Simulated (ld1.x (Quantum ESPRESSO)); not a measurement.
**A TM potential for La, from input to tests**

Task: generate the file, and judge it by its errors in other configurations, its logarithmic derivatives, its ghosts and its cutoff.

Method: ld1.x (Quantum ESPRESSO) 7.5, PBE, scalar-relativistic.

## 1. The design

Typed settings, in words:

```json
{
  "element": "lanthanum (La, Z = 57)",
  "type": "norm-conserving Troullier–Martins (Kleinman–Bylander form)",
  "frozen core": "[Xe]",
  "valence charge": "3",
  "reference configuration": "4f0 5d1 6s2 6p0",
  "partial waves": "6s (bound): rc 3.70 bohr; 6p (bound, empty): rc 3.90 bohr; 5d (bound): rc 2.15 bohr; 4f (bound, empty): rc 1.55 bohr",
  "local potential": "all-electron potential smoothed inside 2.80 bohr (lloc = -1)",
  "core correction": "not asked for"
}
```

An earlier all-electron run gives the scale for the radii.

All-electron outer shells of the reference configuration (PBE, scalar-relativistic, ld1.x):

```
shell  level (eV)  outermost node (bohr)  outermost maximum (bohr)
   5s      -38.92                   0.77                      1.41
   5p      -22.40                   0.83                      1.58
   4f       -4.35                      –                      0.75
   6s       -3.68                   1.86                      3.84
   5d       -3.09                   0.95                      2.21
   6p       -1.35                   2.21                      4.93
```

## 2. Generating the potential

La.in

```
 &input
   title='La', zed=57., rel=1, dft='PBE', iswitch=3,
   config='[Xe] 4f0 5d1 6s2 6p0',
   nld=4, rlderiv=4.25, eminld=-2.0, emaxld=5.0, deld=0.02
 /
 &inputp
   pseudotype=2, tm=.true., lloc=-1, rcloc=2.80,
   nlcc=.false.,
   file_pseudopw='La.UPF', file_wfcaegen='ae.wfc', file_wfcncgen='nc.wfc', file_beta='beta', file_chi='chi'
 /
4
6S  1  0   2.00   0.00  3.70  3.70  0.0
6P  2  1   0.00   0.00  3.90  3.90  0.0
5D  3  2   1.00   0.00  2.15  2.15  0.0
4F  4  3   0.00   0.00  1.55  1.55  0.0
 &test
   configts(1)='4f0 5d1 6s2 6p0'
 /
```

Launch:

```console
$ ld1.x < La.in > La.out
```

The output, La.out (without the banner and most projector matrices):

```text
     Program LD1 v.7.5
     --------------------------- All-electron run ----------------------------

     La
     scalar relativistic calculation

     atomic number is 57.00
     dft =PBE   lsd =0 sic =0 latt =0  beta=0.20 tr2=1.0E-14
     Exchange-correlation= PBE
                           (   1   4   3   4   0   0   0)
     mesh =1253 r(mesh) = 100.17801 a.u. xmin = -7.00 dx = 0.01250
     1 Ry =  13.60569312 eV, c = 137.03599908

     n l     nl                  e(Ry)          e(Ha)          e(eV)
     1 0     1S 1( 2.00)     -2848.2624     -1424.1312    -38752.5841
     2 0     2S 1( 2.00)      -453.4136      -226.7068     -6169.0067
     2 1     2P 1( 6.00)      -406.3601      -203.1801     -5528.8112
     3 0     3S 1( 2.00)       -96.9800       -48.4900     -1319.4804
     3 1     3P 1( 6.00)       -81.9569       -40.9784     -1115.0800
     4 0     4S 1( 2.00)       -19.5843        -9.7922      -266.4581
     4 1     4P 1( 6.00)       -14.6996        -7.3498      -199.9978
     3 2     3D 1(10.00)       -60.3798       -30.1899      -821.5086
     5 0     5S 1( 2.00)        -2.8608        -1.4304       -38.9238
     5 1     5P 1( 6.00)        -1.6464        -0.8232       -22.4001
     4 2     4D 1(10.00)        -7.6327        -3.8164      -103.8486
     4 3     4F 1( 0.00)        -0.3194        -0.1597        -4.3451
     5 2     5D 1( 1.00)        -0.2271        -0.1136        -3.0902
     6 0     6S 1( 2.00)        -0.2704        -0.1352        -3.6794
     6 1     6P 1( 0.00)        -0.0994        -0.0497        -1.3518

     final scf error:  7.1E-15 reached in  24 iterations

     Etot =  -16986.577802 Ry,   -8493.288901 Ha, -231114.164786 eV

     Ekin =   17968.644727 Ry,    8984.322364 Ha,  244475.865997 eV
     Encl =  -41108.807198 Ry,  -20554.403599 Ha, -559313.815392 eV
     Eh   =    6559.768131 Ry,    3279.884065 Ha,   89250.192146 eV
     Exc  =    -406.183462 Ry,    -203.091731 Ha,   -5526.407536 eV

     normalization and overlap integrals

     s(1S/1S) =  1.000000  <r> =   0.0251  <r2> =    0.0009  r(max) =   0.0161
     s(2S/2S) =  1.000000  <r> =   0.1074  <r2> =    0.0136  r(max) =   0.0914
     s(2P/2P) =  1.000000  <r> =   0.0942  <r2> =    0.0108  r(max) =   0.0729
     s(3S/3S) =  1.000000  <r> =   0.2852  <r2> =    0.0929  r(max) =   0.2610
     s(3P/3P) =  1.000000  <r> =   0.2832  <r2> =    0.0930  r(max) =   0.2546
     s(4S/4S) =  1.000000  <r> =   0.6542  <r2> =    0.4827  r(max) =   0.6108
     s(4P/4P) =  1.000000  <r> =   0.6931  <r2> =    0.5459  r(max) =   0.6341
     s(3D/3D) =  1.000000  <r> =   0.2600  <r2> =    0.0797  r(max) =   0.2111
     s(5S/5S) =  1.000000  <r> =   1.5570  <r2> =    2.7222  r(max) =   1.4112
     s(5P/5P) =  1.000000  <r> =   1.8039  <r2> =    3.6867  r(max) =   1.5792
     s(4D/4D) =  1.000000  <r> =   0.7675  <r2> =    0.6831  r(max) =   0.6750
     s(4F/4F) =  1.000000  <r> =   1.1808  <r2> =    1.8762  r(max) =   0.7460
     s(5D/5D) =  1.000000  <r> =   3.0007  <r2> =   10.8668  r(max) =   2.2132
     s(6S/6S) =  1.000000  <r> =   4.4227  <r2> =   22.1303  r(max) =   3.8361
     s(6P/6P) =  1.000000  <r> =   5.9851  <r2> =   41.0268  r(max) =   4.9256

     ------------------------ End of All-electron run ------------------------

     --------------------- Generating NC pseudopotential ---------------------

      Generating local potential from pseudized AE potential:
      Matching radius rcloc =   2.8000

      Local pseudo, rcloc= 2.807 Estimated cut-off energy=     3.18 Ry

      Wfc   6S  rcut= 3.695  Using Troullier-Martins method

      Wfc   6P  rcut= 3.884  Using Troullier-Martins method

      Wfc   5D  rcut= 2.132  Using Troullier-Martins method

      Wfc   4F  rcut= 1.540  Using Troullier-Martins method

     ------------------- End of pseudopotential generation -------------------

     [... the all-electron block is printed once more ...]


     Computing logarithmic derivative in   4.26618
     Computing logarithmic derivative in   4.26618
     Computing the partial wave expansion
     R is outside the sphere for l=    0 j= 0.00
     R is outside the sphere for l=    1 j= 0.00
     R is outside the sphere for l=    2 j= 0.00
     R is outside the sphere for l=    3 j= 0.00

     ---------------------- Testing the pseudopotential ----------------------

     La
     scalar relativistic calculation

     atomic number is 57.00   valence charge is  3.00
     dft =PBE   lsd =0 sic =0 latt =0  beta=0.20 tr2=1.0E-14
     mesh =1253 r(mesh) = 100.17801 xmin = -7.00 dx = 0.01250

     n l     nl             e AE (Ry)        e PS (Ry)    De AE-PS (Ry)
     4 3     4F   1( 0.00)       -0.31936       -0.31935       -0.00001
     3 2     5D   1( 1.00)       -0.22713       -0.22712       -0.00000
     1 0     6S   1( 2.00)       -0.27043       -0.27043        0.00000
     2 1     6P   1( 0.00)       -0.09935       -0.09935       -0.00000

     eps = 9.8E-15  iter =  7

     Etot =  -16986.577802 Ry,   -8493.288901 Ha, -231114.164786 eV
     Etotps =    -2.557652 Ry,      -1.278826 Ha,     -34.798627 eV

     Ekin =       1.736582 Ry,       0.868291 Ha,      23.627407 eV
     Encl =      -5.893387 Ry,      -2.946693 Ha,     -80.183612 eV
     Ehrt =       2.044631 Ry,       1.022316 Ha,      27.818624 eV
     Ecxc =      -0.871671 Ry,      -0.435835 Ha,     -11.859684 eV
     Epseu=       0.426192 Ry,       0.213096 Ha,       5.798637 eV

     ---------------------- End of pseudopotential test ----------------------
```

Wall time 2.9 s (1 thread of Neoverse-V1, shared host). (Generation and the later configuration tests together.)

All-electron and pseudo partial waves u(r) = r·R(r), from the program's wave files:

| r (bohr) | 6s AE | 6s PS |
| --- | --- | --- |
| 0.195 | -0.1073 | 0.0096 |
| 0.390 | 0.0932 | 0.0199 |
| 0.585 | 0.1410 | 0.0315 |
| 0.780 | -0.0275 | 0.0450 |
| 0.975 | -0.1876 | 0.0614 |
| 1.170 | -0.2571 | 0.0815 |
| 1.365 | -0.2405 | 0.1063 |
| 1.560 | -0.1663 | 0.1366 |
| 1.755 | -0.0623 | 0.1729 |
| 1.950 | 0.0504 | 0.2152 |
| 2.145 | 0.1587 | 0.2629 |
| 2.340 | 0.2553 | 0.3139 |
| 2.535 | 0.3370 | 0.3657 |
| 2.730 | 0.4032 | 0.4150 |
| 2.925 | 0.4548 | 0.4586 |
| 3.120 | 0.4931 | 0.4939 |
| 3.315 | 0.5198 | 0.5199 |
| 3.510 | 0.5365 | 0.5365 |
| 3.705 | 0.5444 | 0.5444 |
| 3.900 | 0.5451 | 0.5451 |
| 4.095 | 0.5396 | 0.5396 |
| 4.290 | 0.5290 | 0.5290 |
| 4.485 | 0.5143 | 0.5143 |
| 4.680 | 0.4964 | 0.4964 |
| 4.875 | 0.4761 | 0.4761 |
| 5.070 | 0.4540 | 0.4540 |

(Continued in part 2 of 2.)
